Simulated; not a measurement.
# Fe3Ni2: one candidate of a structure search, part 2 of 2

The task: take a trial cell of Fe3Ni2 to zero force and stress.

DFT PBE, scalar-relativistic, plane waves, PAW.

## Step 4: Full relaxation

The end of the coarse run is made exact in the group found at a tolerance of 0.06 Å and reduced to its primitive cell.

input.yaml

```yaml
crystal:
  lattice:
    - [-2.2128789589, 2.2128789589, 3.5269505966]
    - [2.2128789589, -2.2128789589, 3.5269505966]
    - [2.2128789589, 2.2128789589, -3.5269505966]
  atoms:
    - { symbol: Fe, position: [0.0, 0.0, 0.0], spin: -3.04 }
    - { symbol: Fe, position: [0.3310386216, 0.3310386216, 0.0], spin: -3.04 }
    - { symbol: Fe, position: [0.6689613784, 0.6689613784, 0.0], spin: -3.04 }
    - { symbol: Ni, position: [0.5, 0.0, 0.5], spin: -0.89 }
    - { symbol: Ni, position: [0.0, 0.5, 0.5], spin: -0.89 }
basis:
  ecutwfc: 420
kpoints:
  mp_grid: { grid: [12, 12, 12] }
hamiltonian:
  xc: pbe
scf:
  occupations: { method: gaussian, width: 0.1 }
output:
  forces: true
  stress: true
  eigenvalues: true
  populations: true
magnetization:
  spin_polarized: true
relax:
  adjacent_minimum: "off"
  f_tol: 0.01
  max_steps: 80
  cell: { stress_tol: 0.05 }
```

Launch:

```console
> dft run input.yaml --threads 4 --pin off --max-ram 8192MiB --backend cpu --events-out ev --progress --plain --runs-dir out
```

What it wrote:

```text
Warning: RAYON_NUM_THREADS=4 ignored (pool sized by the plan → 4); use --threads N
Engine: dft, aarch64-unknown-linux-gnu
Pseudopotentials: kind: paw
Pseudopotential: Fe, paw, valence charge 16, recommended cutoff 420 eV (normal), Fe.paw
Pseudopotential: Ni, paw, valence charge 18, recommended cutoff 420 eV (normal), Ni.paw
Functional definition: PBE
  parameter kappa = 0.804
  parameter beta = 0.06672455060314922
  exchange = pbe_x(kappa = kappa, mu = beta*pi^2/3)
  correlation = pbe_c(beta = beta)
Crystal: 5 atoms, lattice volume = 69.084 Å³
Basis set: ecut = 420 eV, 1339 PW (Γ), exchange–correlation on 64×64×64 points (8 copies of the dense FFT grid, shifted against one another)
Bands: 57, of which v1, the nominal top of the filled ones, is band 42 counted from 1 (41 counted from 0)
Symmetry: 16 space group operations
Space group: I4/mmm (ITA 139), of the structure as read, at distance tolerance 4.1e-5 Å
Magnetic group: BNS 139.531 (UNI 1191), of the structure as read, at distance tolerance 4.1e-5 Å
k-points: 163 of 1728
Non-local potential: Fe, projectors of the file, l = 0: 3, l = 1: 2, l = 2: 3, l = 3: 1
Non-local potential: Ni, projectors of the file, l = 0: 3, l = 1: 2, l = 2: 3, l = 3: 1
PAW form: soft (Blöchl's): semilocal exchange-correlation on the pseudo side does not see the compensation charge
PAW one-centre angular grid: Fe, 590 points (default); XC on 64 Gauss nodes
PAW one-centre angular grid: Ni, 590 points (default); XC on 64 Gauss nodes
Initial density: superposition of atomic densities (chi_scale 0.1, normalization cell)
Starting moments: Σ|m| = 10.9 μB on 5 of 5 sites
Initial wavefunctions: pseudopotential atomic-orbital guess
Functional: x = pbe(κ = 0.804, μ = 0.2195149727645171), c = pbe(β = 0.06672455060314922)
iter 1 solved again at ethr=2.23e-3 eV; its pass at ethr=3.10e-3 eV (dr2=1.87e0 eV) is discarded
SCF iter   1: F=—  HF=-25113.600100 eV  |F-HF|=—  |Δ(HF+E_count)|=         —  Δρ=5.44e-2 (↑5.44e-2 ↓1.74e-2)  dr2=1.89e0  dr2_m=4.96e-1  M=-10.616 μB ∫|m|=10.826 μB  β_m=0.30  ethr=2.23e-3  ⟨swp⟩=1.5  Hψ=80230  notcnv=0
Mixer restart at iter 1: flushing history
preconditioner: auto → Kerker (q_TF=auto, 2.819 Å⁻¹)  [metal: Δε(μ)=0.002 eV  Ē_g=7.130 eV  σ=0.100 eV  W_gap=0.01  n_scr=22 (ndim 8)  ℏωp=29.6 eV  f_vac=0.000  D(μ)=6.03/eV (n_scr^D=60)]
spin=Collinear: Kerker preconditioning applied to the charge; magnetization (m = ρ↑ − ρ↓) channel mixes plain (no charge-response kernel on spin).
SCF iter   2: F=—  HF=-25114.229239 eV  |F-HF|=—  |Δ(HF+E_count)|=   6.29e-1  Δρ=3.34e-2 (↑3.34e-2 ↓2.29e-2)  dr2=9.84e-1  dr2_m=3.26e-1  M=-10.591 μB ∫|m|=10.865 μB  β_m=0.50  ethr=2.23e-3  ⟨swp⟩=2.0  Hψ=23506  notcnv=0
SCF iter   3: F=—  HF=-25116.199337 eV  |F-HF|=—  |Δ(HF+E_count)|=    1.97e0  Δρ=1.74e-2 (↑1.74e-2 ↓1.71e-2)  dr2=5.69e-1  dr2_m=1.01e-1  M=-10.447 μB ∫|m|=10.818 μB  β_m=0.75  ethr=1.17e-3  ⟨swp⟩=2.2  Hψ=26761  notcnv=0  defer=563
SCF iter   4: F=—  HF=-25117.461898 eV  |F-HF|=—  |Δ(HF+E_count)|=    1.26e0  Δρ=2.75e-2 (↑2.75e-2 ↓1.84e-2)  dr2=1.15e0  dr2_m=2.05e-2  M=-10.170 μB ∫|m|=10.660 μB  β_m=0.65  ethr=6.78e-4  ⟨swp⟩=3.1  Hψ=32660  notcnv=0  defer=1627
SCF iter   5: F=—  HF=-25117.366417 eV  |F-HF|=—  |Δ(HF+E_count)|=   9.55e-2  Δρ=7.30e-3 (↑7.30e-3 ↓6.02e-3)  dr2=1.34e-1  dr2_m=2.62e-3  M=-10.122 μB ∫|m|=10.630 μB  β_m=0.69  ethr=6.78e-4  ⟨swp⟩=2.4  Hψ=29820  notcnv=0  defer=1650
SCF iter   6: F=—  HF=-25117.349775 eV  |F-HF|=—  |Δ(HF+E_count)|=         —  Δρ=5.24e-3 (↑5.24e-3 ↓4.03e-3)  dr2=2.71e-2  dr2_m=3.85e-3  M=-10.021 μB ∫|m|=10.536 μB  β_m=0.69  ethr=1.59e-4  ⟨swp⟩=2.1  Hψ=29283  notcnv=0  defer=1651
Mixer restart at iter 6: flushing history
SCF iter   7: F=—  HF=-25117.354076 eV  |F-HF|=—  |Δ(HF+E_count)|=   4.30e-3  Δρ=2.76e-3 (↑2.76e-3 ↓2.53e-3)  dr2=1.19e-2  dr2_m=6.93e-4  M=-10.022 μB ∫|m|=10.538 μB  β_m=0.65  ethr=3.23e-5  ⟨swp⟩=2.0  Hψ=34752  notcnv=0  defer=1661
SCF iter   8: F=—  HF=-25117.352016 eV  |F-HF|=—  |Δ(HF+E_count)|=   2.06e-3  Δρ=4.00e-3 (↑4.00e-3 ↓2.20e-3)  dr2=1.58e-2  dr2_m=1.19e-3  M=-10.018 μB ∫|m|=10.535 μB  β_m=0.60  ethr=1.42e-5  ⟨swp⟩=2.0  Hψ=35710  notcnv=0  defer=1655
SCF iter   9: F=—  HF=-25117.350162 eV  |F-HF|=—  |Δ(HF+E_count)|=   1.85e-3  Δρ=7.43e-4 (↑7.43e-4 ↓6.62e-4)  dr2=8.60e-4  dr2_m=2.27e-5  M=-10.015 μB ∫|m|=10.533 μB  β_m=0.59  ethr=1.42e-5  ⟨swp⟩=2.0  Hψ=27016  notcnv=0  defer=1656
SCF iter  10: F=—  HF=-25117.350159 eV  |F-HF|=—  |Δ(HF+E_count)|=   3.69e-6  Δρ=6.66e-4 (↑6.66e-4 ↓5.17e-4)  dr2=5.02e-4  dr2_m=3.68e-5  M=-10.017 μB ∫|m|=10.535 μB  β_m=0.74  ethr=1.02e-6  ⟨swp⟩=2.0  Hψ=26980  notcnv=0  defer=1658
SCF iter  11: F=—  HF=-25117.350252 eV  |F-HF|=—  |Δ(HF+E_count)|=   9.37e-5  Δρ=3.08e-4 (↑3.08e-4 ↓1.84e-4)  dr2=1.45e-4  dr2_m=9.89e-6  M=-10.017 μB ∫|m|=10.535 μB  β_m=0.87  ethr=5.97e-7  ⟨swp⟩=2.0  Hψ=24909  notcnv=0  defer=1654
SCF iter  12: F=—  HF=-25117.350244 eV  |F-HF|=—  |Δ(HF+E_count)|=   8.64e-6  Δρ=2.12e-4 (↑2.12e-4 ↓1.87e-4)  dr2=1.01e-4  dr2_m=4.22e-7  M=-10.017 μB ∫|m|=10.536 μB  β_m=0.70  ethr=1.73e-7  ⟨swp⟩=2.2  Hψ=26239  notcnv=0  defer=1655
SCF iter  13: F=—  HF=-25117.350228 eV  |F-HF|=—  |Δ(HF+E_count)|=   1.61e-5  Δρ=6.94e-5 (↑6.94e-5 ↓4.15e-5)  dr2=3.77e-6  dr2_m=7.15e-7  M=-10.017 μB ∫|m|=10.536 μB  β_m=0.85  ethr=1.20e-7  ⟨swp⟩=2.2  Hψ=25510  notcnv=0  defer=1654
SCF iter  14: F=—  HF=-25117.350228 eV  |F-HF|=—  |Δ(HF+E_count)|=   4.78e-7  Δρ=2.68e-5 (↑2.68e-5 ↓1.27e-5)  dr2=8.46e-7  dr2_m=6.22e-8  M=-10.017 μB ∫|m|=10.536 μB  β_m=0.93  ethr=4.48e-9  ⟨swp⟩=2.1  Hψ=24694  notcnv=0  defer=1654
SCF iter  15: F=—  HF=-25117.350228 eV  |F-HF|=—  |Δ(HF+E_count)|=   4.59e-8  Δρ=6.71e-6 (↑6.71e-6 ↓3.57e-6)  dr2=5.82e-8  dr2_m=3.66e-9  M=-10.017 μB ∫|m|=10.536 μB  β_m=0.96  ethr=1.01e-9  ⟨swp⟩=2.0  Hψ=22591  notcnv=0  defer=1654
SCF iter  16: F=-25117.350228 eV  HF=-25117.350228 eV  |F-HF|=6.68e-8  |Δ(HF+E_count)|=   1.07e-8  Δρ=8.74e-6 (↑8.74e-6 ↓2.42e-6)  dr2=7.14e-8  dr2_m=7.12e-9  M=-10.017 μB ∫|m|=10.536 μB  ethr=6.93e-11  ⟨swp⟩=8.1  Hψ=79317  notcnv=0
SCF 1 converged in 16 iterations: F = -25117.350228 eV  dr2 = 7.14e-8
relax step   1: F+E_penalty+E_count = -25117.35022797 eV  Δ(F+E_penalty+E_count) = +0.000e0 eV  max|allowed force component| = 1.322e-2 eV/Å  Δτ_max = 0.0000 Å  P = +0.298 GPa  Ω = 69.084 Å³  (16 SCF iters, dr2 threshold 1.00e-7 eV, accepted)
[... 15 lines left out ...]
relax step   2: F+E_penalty+E_count = -25117.35033070 eV  Δ(F+E_penalty+E_count) = -1.027e-4 eV  max|allowed force component| = 7.051e-3 eV/Å  Δτ_max = 0.0001 Å  P = +0.133 GPa  Ω = 69.174 Å³  energy of the carried Pulay correction = -4.025e-5 eV  (7 SCF iters, dr2 threshold 3.53e-7 eV, accepted)
[... 14 lines left out ...]
relax step   3: F+E_penalty+E_count = -25117.35033672 eV  Δ(F+E_penalty+E_count) = -6.022e-6 eV  max|allowed force component| = 1.083e-3 eV/Å  Δτ_max = 0.0001 Å  P = -0.005 GPa  Ω = 69.247 Å³  energy of the carried Pulay correction = -7.329e-5 eV  (9 SCF iters, dr2 threshold 7.65e-8 eV, accepted)
[... 16 lines left out ...]
relax step   4: F+E_penalty+E_count = -25117.35041166 eV  Δ(F+E_penalty+E_count) = -7.494e-5 eV  max|allowed force component| = 1.043e-3 eV/Å  Δτ_max = 0.0000 Å  P = -0.006 GPa  Ω = 69.247 Å³  stress off target by 2.23e-2 GPa  SCF on the basis re-selected at this cell (its energy is not comparable with the rows above)  (11 SCF iters)
basis re-selected at this cell: Δ(F+E_penalty+E_count) = -7.494e-5 eV, ΔP = -0.001 GPa vs the last step (what re-selecting the basis moved, of the pressure what is left beyond the Pulay correction that the steps carried, after the strain that the cell walked since its last selection, with what the two solves' SCF thresholds leave and, on support functions, any second-order correction that the steps lacked; it is no measure of the basis error at this ecutwfc). This SCF's stress stands 2.23e-2 GPa from its target on what of the cell is left free (relax.cell.stress_tol is 5.00e-2 GPa) and its largest allowed force component is 1.04e-3 eV/Å (relax.f_tol is 1.00e-2 eV/Å): within both
SCF converged after 11 iterations
Magnetization: -10.0283 μB (36.9858 up, 47.0142 down)
Absolute magnetization: 10.5513 μB (∫|ρ↑−ρ↓|, with the PAW one-centre terms)
Spin contamination: 0.1961 ħ² per cell (⟨S²⟩ above its minimum at these occupations)
Per-site moments (μB) at R_I (Å): [(-2.539831157872948, 0.913789890792738), (-2.880252457879629, 0.9633863306964762), (-2.8802524578796294, 0.963386330696476), (-0.8089778623045466, 0.913789890792738), (-0.8089778623045473, 0.913789890792738)]
Free energy (F): -25117.350412 eV
Harris-Foulkes:  -25117.350412 eV  (|F-HF|=3.64e-12)
Internal energy: -25117.321339 eV  (E = F + TS)
E sigma→0 (E₀):  -25117.335875 eV
Entropy (-TS):   -0.029073 eV (-5.815 meV/atom)
Fermi energy:    14.412574 eV
--- Per-component energies (eV) ---
  E_band       = -1547.663378
  E_kinetic    = 1607.025848
  E_local      = -15379.433163  (includes V_loc(G=0)·N_el)
  E_nonlocal   = 1946.155623
  E_hartree    = 6456.140069
  E_xc         = -516.094819
  E_vxc        = -664.328336  (∫ρ·V_xc dr)
  E_paw        = -7371.578370  (= ΣΔE_a)
  E_vpaw       = -1969.366864  (= ΣTr[D̂ρ^β])
  E_aug_tail   = 0.003424  (compensation charges beyond the density's cutoff)
  E_ewald      = -11859.539950
  E_smearing   = -0.029073  (= −TS)
  E_closure    = 0.000000  (closes the sum)
  Σ components = -25117.350412   (vs F -25117.350412, Δ=0.00e0)
--- Forces (eV/Å), atoms counted from 1 ---
  atom   1  Fe    -0.00000000     0.00000000     0.00000000
  atom   2  Fe     0.00000000     0.00000000    -0.00104341
  atom   3  Fe     0.00000000    -0.00000000     0.00104341
  atom   4  Ni     0.00000000     0.00000000     0.00000000
  atom   5  Ni     0.00000000     0.00000000     0.00000000
  max |Σ_I F_I| component: 3.47e-18 eV/Å
--- Stress (GPa, compression-positive) ---
        0.002391       0.000000      -0.000000
        0.000000       0.002391      -0.000000
        0.000000       0.000000      -0.022301
  P = ⅓ Tr σ = -0.0058 GPa (-0.058 kbar)
--- Band table (eV; the first three rows and the last of 326) ---
  k-point 0 ↑: bands = ["-88.2561", "-88.2548", "-71.0185", "-70.9882", "-70.8256", "-48.8479", "-48.8479", "-48.6435", "-48.6435", "-48.5395", "-48.5395", "-37.2356", "-37.1678", "-37.1274", "-37.1274", "-37.1120", "-37.1120", "-36.9921", "-36.9921", "-36.8001", "6.6673", "10.9091", "11.3595", "11.4340", "11.6731", "11.6731", "11.9438", "12.7929", "12.7929", "12.9802", "13.1620", "13.1620", "13.3321", "13.4210", "13.6777", "13.8614", "14.2237", "14.9134", "14.9134", "15.0608", "15.4945", "15.5957", "16.1088", "16.1913", "16.3252", "16.3252", "18.7989", "18.7989", "19.5456", "20.6680", "21.0889", "21.0908", "21.3344", "21.3344", "21.5435", "21.5435", "21.7914"]
[... 3 lines left out ...]
--- Relaxed structure (3 steps of the walk, 3 accepted, 1 SCFs on fresh bases) ---
  F+E_penalty+E_count = -25117.35041166 eV   max|allowed force component| = 1.043e-3 eV/Å   (the final SCF, on the basis selected at the relaxed cell)
  cell:  # Å, volume = 69.2474 Å³
    - [-2.2152482201036072, 2.2152482201036072, 3.527758859091519]
    - [2.2152482201036072, -2.2152482201036072, 3.527758859091519]
    - [2.2152482201036072, 2.2152482201036072, -3.527758859091519]
  atoms:
    - { symbol: Fe, position: [-1.5370248927369546e-21, -1.5370248927369247e-21, -4.5318237427320045e-35] }
    - { symbol: Fe, position: [0.331014973967223, 0.331014973967223, 7.954252111559609e-35] }
    - { symbol: Fe, position: [0.6689850260327771, 0.6689850260327771, 4.063378078908103e-35] }
    - { symbol: Ni, position: [0.5, -1.5370248927369375e-21, 0.5] }
    - { symbol: Ni, position: [-1.5370248927369544e-21, 0.5, 0.5] }
--- Löwdin populations: 5 sites ---
  site symbol       q [e]    m [muB]
     0     Fe     15.9281    -2.7065
     1     Fe     15.6990    -3.0220
     2     Fe     15.6990    -3.0220
     3     Ni     17.8248    -0.7561
     4     Ni     17.8248    -0.7561
  spilling = 0.012195 (of n_electrons = 84.000000)
```

Wall time 2.1 min (4 threads of Arm Neoverse V2, shared host); peak memory 1.2 GiB.

Relaxation path:

| step | E - E(step 1) (eV/cell) | largest force component (eV/Å) | pressure (GPa) | volume (Å³) |
| --- | --- | --- | --- | --- |
| 1 | 0.0000 | 0.0132 | 0.30 | 69.08 |
| 2 | -0.0001 | 0.0071 | 0.13 | 69.17 |
| 3 | -0.0001 | 0.0011 | -0.01 | 69.25 |
| 4 | -0.0002 | 0.0010 | -0.01 | 69.25 |

Step 1 is the start. Step 4 repeats the geometry before it on a plane-wave basis chosen anew for that cell, so its energy need not be comparable with the rows above.

Lengths and angles in the start's conventional setting:

|  | before | after | change |
| --- | --- | --- | --- |
| a (Å) | 4.426 | 4.430 | +0.1 % |
| b (Å) | 4.426 | 4.430 | +0.1 % |
| c (Å) | 7.054 | 7.056 | 0.0 % |
| volume (Å³/atom) | 13.82 | 13.85 | +0.2 % |
| shortest distance (Å) | 2.213 | 2.215 | +0.1 % |
| space group (0.01 Å) | I4/mmm | I4/mmm | same |

Forces and stress were held to the start's 16 operations: a distortion of lower symmetry was not tested.

By site:

| atom | moment in the atom's sphere (μB) | Löwdin electrons |
| --- | --- | --- |
| Fe1 | -2.54 | 15.93 |
| Fe2 | -2.88 | 15.70 |
| Fe3 | -2.88 | 15.70 |
| Ni4 | -0.81 | 17.82 |
| Ni5 | -0.81 | 17.82 |

The Löwdin counts miss 1.02 of the 84 electrons, which the atomic orbitals do not span, so they are no charges.

## Step 5: The same system, input altered

input.yaml

```yaml
crystal:
  lattice:
    - [-2.2152482201, 2.2152482201, 3.5277588591]
    - [2.2152482201, -2.2152482201, 3.5277588591]
    - [2.2152482201, 2.2152482201, -3.5277588591]
  atoms:
    - { symbol: Fe, position: [0.0, 0.0, 0.0], spin: -3.04 }
    - { symbol: Fe, position: [0.331014974, 0.331014974, 0.0], spin: -3.04 }
    - { symbol: Fe, position: [0.668985026, 0.668985026, 0.0], spin: -3.04 }
    - { symbol: Ni, position: [0.5, 0.0, 0.5], spin: -0.89 }
    - { symbol: Ni, position: [0.0, 0.5, 0.5], spin: -0.89 }
basis:
  ecutwfc: 420
kpoints:
  mp_grid: { grid: [1, 1, 1] }
hamiltonian:
  xc: pbe
scf:
  occupations: { method: gaussian, width: 0.1 }
  max_iter: 100
output:
  forces: true
  eigenvalues: true
  stress: true
magnetization:
  spin_polarized: true
```

Launch:

```console
> dft run input.yaml --threads 4 --pin off --max-ram 8192MiB --backend cpu --events-out ev --progress --plain --runs-dir out
```

What it wrote, cut to the lines that bear on the results:

```text
Warning: RAYON_NUM_THREADS=4 ignored (pool sized by the plan → 4); use --threads N
[...]
[... 4 set-up lines as earlier in the session ...]
[...]
Crystal: 5 atoms, lattice volume = 69.247 Å³
Basis set: ecut = 420 eV, 1339 PW (Γ), exchange–correlation on 64×64×64 points (8 copies of the dense FFT grid, shifted against one another)
Bands: 57, of which v1, the nominal top of the filled ones, is band 42 counted from 1 (41 counted from 0)
[... 2 set-up lines as earlier in the session ...]
Magnetic group: BNS 139.531 (UNI 1191), of the structure as read, at distance tolerance 4.1e-5 Å
k-points: 1
[...]
Starting moments: Σ|m| = 10.9 μB on 5 of 5 sites
[...]
Spin contamination: 0.1676 ħ² per cell (⟨S²⟩ above its minimum at these occupations)
Per-site moments (μB) at R_I (Å): [(-2.567669006649975, 0.91378989079125), (-2.1327059863004876, 0.9633863307941863), (-2.132705986300488, 0.9633863307941863), (-0.764153424669444, 0.91378989079125), (-0.7641534246694446, 0.91378989079125)]
Free energy (F): -25117.314230 eV
[...]
E sigma→0 (E₀):  -25117.286020 eV
Entropy (-TS):   -0.056419 eV (-11.284 meV/atom)
Fermi energy:    15.297338 eV
[...]
--- Forces (eV/Å), atoms counted from 1 ---
  atom   1  Fe     0.00000000     0.00000000    -0.00000000
  atom   2  Fe     0.00000000     0.00000000    -0.33180309
  atom   3  Fe     0.00000000     0.00000000     0.33180309
  atom   4  Ni     0.00000000     0.00000000     0.00000000
  atom   5  Ni    -0.00000000     0.00000000     0.00000000
[...]
--- Stress (GPa, compression-positive) ---
      -15.335485       0.000000       0.000000
        0.000000     -15.335485       0.000000
       -0.000000      -0.000000       4.601289
  P = ⅓ Tr σ = -8.6899 GPa (-86.899 kbar)
--- Band table (eV) ---
[...]
```

Wall time 1.3 s (4 threads of Arm Neoverse V2, shared host); peak memory 0.33 GiB.

## Step 6: A look at that input

The run converged and reported no error, with warnings (stability check not made). That alone doesn't make the input a sound one.

Look at the input: kpoints.mp_grid.grid is [1, 1, 1]. One k-point can't sample the Brillouin zone of so small a cell.

The way back: set kpoints.mp_grid.grid to [12, 12, 12].

| run | ending | energy change | pressure (GPa) | gap (eV) | abs. moment (μB) | force (eV/Å) | cycles | time |
| --- | --- | --- | --- | --- | --- | --- | --- | --- |
| step 4 | converged | 0 | 0.0 | 0.00 | 10.55 | 0.00 | - | 2.1 min |
| altered | converged | +7.2 meV/atom | -8.7 | 0.00 | 9.21 | 0.33 | 27 | 1.3 s |

Changing the k-point mesh moves the energy by +7.2 meV/atom, and the pressure goes from 0.0 to -8.7 GPa, the absolute moment goes from 10.55 to 9.21 μB and the largest force goes from 0.00 to 0.33 eV/Å. Sampling errors of the energy have no fixed sign. The moments differ too, so a change of magnetic state is mixed in.

## Step 7: Outcome

What follows sums up all 2 parts. Changes of volume or cell count from the first structure of part 1.

```
                              quantity                                                                      value
symmetry at the end (tolerance 0.05 Å)                                               space group I4/mmm (No. 139)
                     conventional cell  a = 4.430 Å, b = 4.430 Å, c = 7.056 Å, α = 90.00°, β = 90.00°, γ = 90.00°
                                volume                                                              13.85 Å³/atom
              energy over the elements                                                              +0.71 eV/atom
                       gap on the mesh                                                               none (metal)
                          total moment                                                             -10.03 μB/cell
```

The space group I4/mmm (No. 139) is kept, and the volume per atom grows by 15.1 % from the first guess. The formation energy is positive, so the separate elements lie lower. No finished test with a distortion of lower symmetry is shown, so the end may be a saddle point. Other magnetic orders were not searched.
